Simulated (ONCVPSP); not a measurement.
**Pseudopotential generation for Mg: ONCV, LDA (Perdew-Wang 92)**

Task: generate the file, and judge it by its errors in other configurations, its logarithmic derivatives, its ghosts and its cutoff.

The numbers are computed with ONCVPSP 4.0.1.1 (patched build) (LDA (Perdew-Wang 92), scalar-relativistic, spin-unpolarised reference atom).

## (1) Settings

Typed settings, in words:

* element: magnesium (Mg, Z = 12)
* type: optimised norm-conserving Vanderbilt (ONCV)
* frozen core: [He] 2s2
* valence charge: 8
* reference configuration: 2p6 3s2
* partial waves: 3s: rc 2.20 bohr, ncon 4, nbas 7, qcut 2.5 1/bohr, 2 projectors, debl 2.8 Ha; 2p: rc 1.10 bohr, ncon 3, nbas 6, qcut 13.5 1/bohr, 1 projector; d scattering state at 0.17 Ha: rc 1.75 bohr, ncon 3, nbas 7, qcut 6.2 1/bohr, 2 projectors, debl 3.6 Ha
* local potential: polynomial inside 1.00 bohr (lpopt 5, dvloc0 0 Ha)
* core correction: Teter function, fcfact 5.25, rcfact 1.55

## (2) The generation run

Mg.dat reads:

```
# ATOM AND REFERENCE CONFIGURATION
# atsym  z   nc   nv     iexc    psfile
  Mg 12.00    2    2  -001012      upf
#
#   n    l    f
    1    0    2.00
    2    0    2.00
    2    1    6.00
    3    0    2.00
#
# PSEUDOPOTENTIAL AND OPTIMIZATION
# lmax
    2
#
#   l,   rc,      ep,       ncon, nbas, qcut
    0    2.20    0.00    4    7    2.50
    1    1.10    0.00    3    6   13.50
    2    1.75    0.17    3    7    6.20
#
# LOCAL POTENTIAL
# lloc, lpopt,  rc(5),   dvloc0
    4    5    1.00    0.00
#
# VANDERBILT-KLEINMAN-BYLANDER PROJECTORs
# l, nproj, debl
    0    2    2.80
    1    1    1.60
    2    2    3.60
#
# MODEL CORE CHARGE
# icmod, fcfact, rcfact
    3    5.25    1.55
#
# LOG DERIVATIVE ANALYSIS
# epsh1, epsh2, depsh
   -3.00    5.00    0.02
#
# OUTPUT GRID
# rlmax, drl
    6.00    0.01
#
# TEST CONFIGURATIONS
# ncnf
    4
# nvcnf
#   n    l    f
    2
    2    1    6.00
    3    0    1.00
#
    2
    2    1    6.00
    3    0    0.00
#
    2
    2    1    6.00
    3    0    1.50
#
    3
    2    1    6.00
    3    0    0.00
    3    1    1.00
#
```

The run is started by

```console
$ oncvpsp.x < Mg.dat > Mg.out
```

The output, Mg.out (without the consistency checks and plot data):

```text
ONCVPSP  (Optimized Norm-Conservinng Vanderbilt PSeudopotential)
scalar-relativistic version 4.0.1.1, modified

#   n    l    f        energy (Ha)
    1    0    2.00    -4.6062488E+01
    2    0    2.00    -2.9141095E+00
    2    1    6.00    -1.7171481E+00
    3    0    2.00    -1.7573143E-01

Reference configufation results
  iterations    25
  all-electron total energy (Ha)   -1.99456229D+02

Begin loop to  construct optimized pseudo wave functions
and semi-local pseudopoentials for all angular momenta

   Wellstate for l =  0  n =  5
     eigenvalue =   2.6243
     asymptotic potential =   3.1243
     half-point radius =  3.6892

Calculating optimized projector #   1

 for l=   0

    Fraction of norm inside rc  0.243398
    Optimizing pswf for qcut=   2.49 a_B^-1,  ecut=   3.10 Ha
    Residual kinetic energy error=  2.41D-03 Ha

    Energy error per electron        Cutoff
         Ha          eV             Ha
         0.01000     0.27211        1.89
         0.00100     0.02721        4.24
         0.00010     0.00272       19.32
         0.00001     0.00027       24.56

Calculating optimized projector #   2

 for l=   0

    Fraction of norm inside rc  0.160356
    Optimizing pswf for qcut=   2.49 a_B^-1,  ecut=   3.10 Ha
    Residual kinetic energy error=  2.06D-01 Ha

    Energy error per electron        Cutoff
         Ha          eV             Ha
         0.01000     0.27211       10.15
         0.00100     0.02721       25.15
         0.00010     0.00272       31.41
         0.00001     0.00027       35.31

Calculating optimized projector #   1

 for l=   1

    Fraction of norm inside rc  0.871009
    Optimizing pswf for qcut=  13.51 a_B^-1,  ecut=  91.31 Ha
    Residual kinetic energy error=  1.12D-06 Ha

    Energy error per electron        Cutoff
         Ha          eV             Ha
         0.01000     0.27211       54.61
         0.00100     0.02721       66.61
         0.00010     0.00272       76.28
         0.00001     0.00027       84.16

   Wellstate for l =  2  n =  3
     eigenvalue =   0.1700
     asymptotic potential =   0.6700
     half-point radius =  7.8837

   Wellstate for l =  2  n =  5
     eigenvalue =   3.7700
     asymptotic potential =   4.2700
     half-point radius =  3.1906

Calculating optimized projector #   1

 for l=   2

    Fraction of norm inside rc  0.021752
    Optimizing pswf for qcut=   6.21 a_B^-1,  ecut=  19.26 Ha
    Residual kinetic energy error=  7.53D-07 Ha

    Energy error per electron        Cutoff
         Ha          eV             Ha
         0.01000     0.27211        1.85
         0.00100     0.02721        6.18
         0.00010     0.00272       11.20
         0.00001     0.00027       15.36

Calculating optimized projector #   2

 for l=   2

    Fraction of norm inside rc  0.165555
    Optimizing pswf for qcut=   6.21 a_B^-1,  ecut=  19.26 Ha
    Residual kinetic energy error=  2.09D-03 Ha

    Energy error per electron        Cutoff
         Ha          eV             Ha
         0.01000     0.27211       15.84
         0.00100     0.02721       21.03
         0.00010     0.00272       72.77
         0.00001     0.00027      106.18

Construct Vanderbilt / Kleinmman-Bylander projectors

B matrix Hermiticity error, ll=   0
   1   2   -7.4894E-05

  Orthonormal projector coefficients  6.1629E+00  7.9377E-01

B matrix Hermiticity error, ll=   2
   1   2   -2.2628E-05

  Orthonormal projector coefficients -1.9832E+00 -1.0560E+00

Model core correction analysis
  based on d2Exc/dn_idn_j

d2excae - all-electron derivatives

   -6.413569D-02   -3.891284D-03
   -3.890864D-03   -3.598408D-02

d2excps - pseudofunction derivatives with no core correction

   -8.036514D-02   -3.484440D-03
   -3.484001D-03   -3.643740D-02

rms 2nd derivative error    8.122986E-03

rmatch, rhocmatch    0.2541   43.0544

Teter function model core charge with specified parameters

d2excps - pseudofunction derivatives with core correction

   -7.539508D-02   -3.468511D-03
   -3.468068D-03   -3.643734D-02

rms 2nd derivative error    5.642183E-03

Pseudoatom total energy  -37.357756

Diagnostic tests using Vanderbilt-Kleinman-Bylander pseudopotentials
  1 or more projectors used as specified by nproj input data

   l    rcore       rmatch      e in        delta e   norm test  slope test

   0   2.2025091   2.2693820  -0.1757314  -0.0000003   1.0000064   1.0000005
   0   2.2025091   2.2693820   2.6242686   0.0000249   1.0005740   1.0005740

   1   1.1004035   1.1338141  -1.7171481  -0.0000092   0.9999925   1.0000085

   2   1.7546659   1.8079414   0.1700000  -0.0000366   1.0000049   1.0000049
   2   1.7546659   1.8079414   3.7700000  -0.0000879   1.0002676   1.0002676

 Testing for bound ghosts
   n   l    E NL Schr. Eq   E Basis Diag.   E Cutoff

   1   0       -0.175732       -0.165768     38.37

   2   1       -1.717157       -1.716691     82.08

 Testing for highly-localized positive-energy ghosts
       l    <radius>/rc     E Basis Diag.   E Cutoff

       0        0.215445        2.794893     38.37  WARNING - GHOST(+)

Test configuration 0

   n   l     f        eae           eps        diff
   1   0  2.0000  -46.06248790
   2   0  2.0000   -2.91410945
   2   1  6.0000   -1.71714805   -1.71715729   -9.24D-06
   3   0  2.0000   -0.17573143   -0.17573170   -2.70D-07

    Total energies and differences
      AE_ref= -1.99456229D+02  AE_tst= -1.99456229D+02  dif=  0.00D+00
      PS_ref= -3.73577562D+01  PS_tst= -3.73577562D+01  dif= -2.13D-14
      PSP excitation error=  2.13D-14

Test configuration 1

   n   l     f        eae           eps        diff
   1   0  2.0000  -46.40244118
   2   0  2.0000   -3.24899108
   2   1  6.0000   -2.05151212   -2.04726793    4.24D-03
   3   0  1.0000   -0.42340313   -0.42303338    3.70D-04

    Total energies and differences
      AE_ref= -1.99456229D+02  AE_tst= -1.99159742D+02  dif=  2.96D-01
      PS_ref= -3.73577562D+01  PS_tst= -3.70613986D+01  dif=  2.96D-01
      PSP excitation error=  1.29D-04

Test configuration 2

   n   l     f        eae           eps        diff
   1   0  2.0000  -46.81771190
   2   0  2.0000   -3.65502956
   2   1  6.0000   -2.45626538   -2.44385054    1.24D-02

    Total energies and differences
      AE_ref= -1.99456229D+02  AE_tst= -1.98606909D+02  dif=  8.49D-01
      PS_ref= -3.73577562D+01  PS_tst= -3.65095741D+01  dif=  8.48D-01
      PSP excitation error=  1.14D-03

Test configuration 3

   n   l     f        eae           eps        diff
   1   0  2.0000  -46.22178126
   2   0  2.0000   -3.07142590
   2   1  6.0000   -1.87426267   -1.87258408    1.68D-03
   3   0  1.5000   -0.29494756   -0.29483542    1.12D-04

    Total energies and differences
      AE_ref= -1.99456229D+02  AE_tst= -1.99339028D+02  dif=  1.17D-01
      PS_ref= -3.73577562D+01  PS_tst= -3.72405757D+01  dif=  1.17D-01
      PSP excitation error=  2.05D-05

Test configuration 4

   n   l     f        eae           eps        diff
   1   0  2.0000  -46.46872350
   2   0  2.0000   -3.31487749
   2   1  6.0000   -2.11652251   -2.10789270    8.63D-03
   3   1  1.0000   -0.28932548   -0.28776814    1.56D-03

    Total energies and differences
      AE_ref= -1.99456229D+02  AE_tst= -1.98998412D+02  dif=  4.58D-01
      PS_ref= -3.73577562D+01  PS_tst= -3.68981203D+01  dif=  4.60D-01
      PSP excitation error= -1.82D-03
```

It took 3.5 s on 1 thread of Neoverse-N1, shared host.

All-electron and pseudo partial waves u(r) = r·R(r), from the program's wave files:

```
r (bohr)   2p AE   2p PS
   0.110  0.3448  0.1582
   0.220  0.7829  0.5409
   0.330  1.0461  0.9435
   0.440  1.1438  1.1913
   0.550  1.1319  1.2355
   0.660  1.0589  1.1388
   0.770  0.9569  0.9926
   0.880  0.8454  0.8539
   0.990  0.7351  0.7357
   1.100  0.6319  0.6319
   1.210  0.5386  0.5386
   1.320  0.4560  0.4560
   1.430  0.3841  0.3841
   1.540  0.3223  0.3223
   1.650  0.2696  0.2696
   1.760  0.2249  0.2249
   1.870  0.1873  0.1873
   1.980  0.1557  0.1557
   2.090  0.1292  0.1292
   2.200  0.1071  0.1071
   2.310  0.0887  0.0887
   2.420  0.0733  0.0733
   2.530  0.0606  0.0606
   2.640  0.0500  0.0500
   2.750  0.0413  0.0413
   2.860  0.0340  0.0340
```

Densities times 4π (e/bohr³); a dash where the program caps the true core:

```csv
r (bohr),pseudo valence,true core,model core
0.110,12.43,–,176.3
0.330,49.09,20.19,20.4
0.550,30.35,10.11,0.02732
0.770,10.05,3.802,8.392e-05
0.990,3.403,1.229,6.217e-07
1.210,1.298,0.3781,0
1.430,0.5668,0.1145,0
1.650,0.3131,0.03463,0
1.870,0.2178,0.01051,0
2.090,0.1712,0.003209,0
2.310,0.14,0.0009862,0
2.530,0.1151,0.0003052,0
2.750,0.09369,9.491e-05,0
```

## (3) The configuration tests of the same run

The tests as a table, with energies relative to 2p6 3s2.

| valence configuration | charge | ΔE all-electron (eV) | error AE − PS (meV) |
| --- | --- | --- | --- |
| 2p6 3s1 | +1 | 8.068 | +3.5 |
| 2p6 3s0 | +2 | 23.111 | +31 |
| 2p6 3s1.5 | +0.5 | 3.189 | +0.6 |
| 2p6 3s0 3p1 | +1 | 12.458 | -50 |

## (4) Scattering by logarithmic derivatives

Taken from the files of the generation run. The phase is arctan(r·R′/R) of the radial function R, unwrapped, with energies in Ha. A pole is an energy at which the radial function vanishes at the test radius. The pseudo phase is shifted by a multiple of π to meet the all-electron one at the reference energy. Levels narrower than the energy grid can be missing from the poles. The last column is the largest difference on the grid between −0.5 and +0.5 Ha.

```tsv
channel	radius (bohr)	reference (Ha)	poles AE	poles PS	window around the reference with phases within 0.05 rad (Ha)	largest difference near zero (rad)
s	2.23	-0.18	-2.90, 1.35	1.33, 2.80	-2.8 to 2.8	0.002
p	1.11	-1.72	-0.82	-0.80	below 1.3	0.020
d	1.78	0.17	2.94	2.94	the whole range	0.000
```

Phases (rad) along the scan:

| E (Ha) | p AE | p PS | s AE | s PS |
| --- | --- | --- | --- | --- |
| -2.98 | 0.320 | 0.336 | 1.230 | -1.819 |
| -2.54 | -0.263 | -0.251 | -1.836 | -1.851 |
| -2.10 | -0.870 | -0.867 | -1.887 | -1.896 |
| -1.66 | -1.238 | -1.238 | -1.960 | -1.966 |
| -1.22 | -1.447 | -1.445 | -2.091 | -2.096 |
| -0.78 | -1.581 | -1.575 | -2.398 | -2.403 |
| -0.34 | -1.680 | -1.671 | -3.292 | -3.292 |
| 0.10 | -1.765 | -1.750 | -4.181 | -4.182 |
| 0.54 | -1.847 | -1.822 | -4.492 | -4.495 |
| 0.98 | -1.933 | -1.896 | -4.634 | -4.637 |
| 1.42 | -2.034 | -1.977 | -4.725 | -4.729 |
| 1.86 | -2.160 | -2.071 | -4.804 | -4.808 |
| 2.30 | -2.330 | -2.190 | -4.899 | -4.901 |
| 2.74 | -2.568 | -2.345 | -5.064 | -5.072 |
| 3.18 | -2.894 | -2.554 | -5.560 | -8.595 |
| 3.62 | -3.276 | -2.830 | -6.950 | -9.853 |
| 4.06 | -3.629 | -3.159 | -7.480 | -10.538 |
| 4.50 | -3.896 | -3.486 | -7.641 | -10.739 |
| 4.94 | -4.082 | -3.757 | -7.720 | -10.832 |

## (5) Convergence and ghost test

From the same output: the cutoffs (Ha) at which the residual kinetic energy of the hardest occupied pseudo-wave falls to 1 and 0.1 mHa per electron are 67 Ha and 76 Ha.

The program's own ghost test: no bound ghost flagged; GHOST(+) flagged for s at 76.1 eV.

Cutoff (Ha) at which the first wave of each channel reaches a given error (Ha per electron):

| error | s | p | d |
| --- | --- | --- | --- |
| 1.0e-02 | 1.9 | 54.6 | 1.9 |
| 3.2e-03 | 2.9 | 60.9 | 3.6 |
| 1.0e-03 | 4.2 | 66.6 | 6.2 |
| 3.2e-04 | 10.0 | 71.8 | 8.8 |
| 1.0e-04 | 19.3 | 76.3 | 11.2 |
| 3.2e-05 | 22.2 | 80.6 | 13.4 |
| 1.0e-05 | 24.6 | 84.2 | 15.4 |

## (6) Results

| quantity | value |
| --- | --- |
| cutoffs for 1 and 0.1 mHa per electron, occupied waves | 67 Ha and 76 Ha |
| bound ghosts | none found |
| GHOST(+) flags | s at 76 eV |
| largest test error (AE − PS) | -50 meV, for 2p6 3s0 3p1 |
| largest phase difference near zero energy, channels read | 0.020 rad |
| rms error of d²Exc/dn², without and with the model core | 8.12 and 5.64 mHa |

The worst unpolarised test, 2p6 3s0 3p1, is off by 50 meV on 12.5 eV; by total energies transferability rates as fair. By its cutoff, 67 Ha for the looser tolerance, it is very hard. At the looser tolerance the 2p wave is the slowest; 3s needs 4 Ha. The program's ghost test flags no bound state. Near zero energy the phases of the channels with partial waves agree within 0.020 rad. The program also flags highly localised states, GHOST(+) (s).
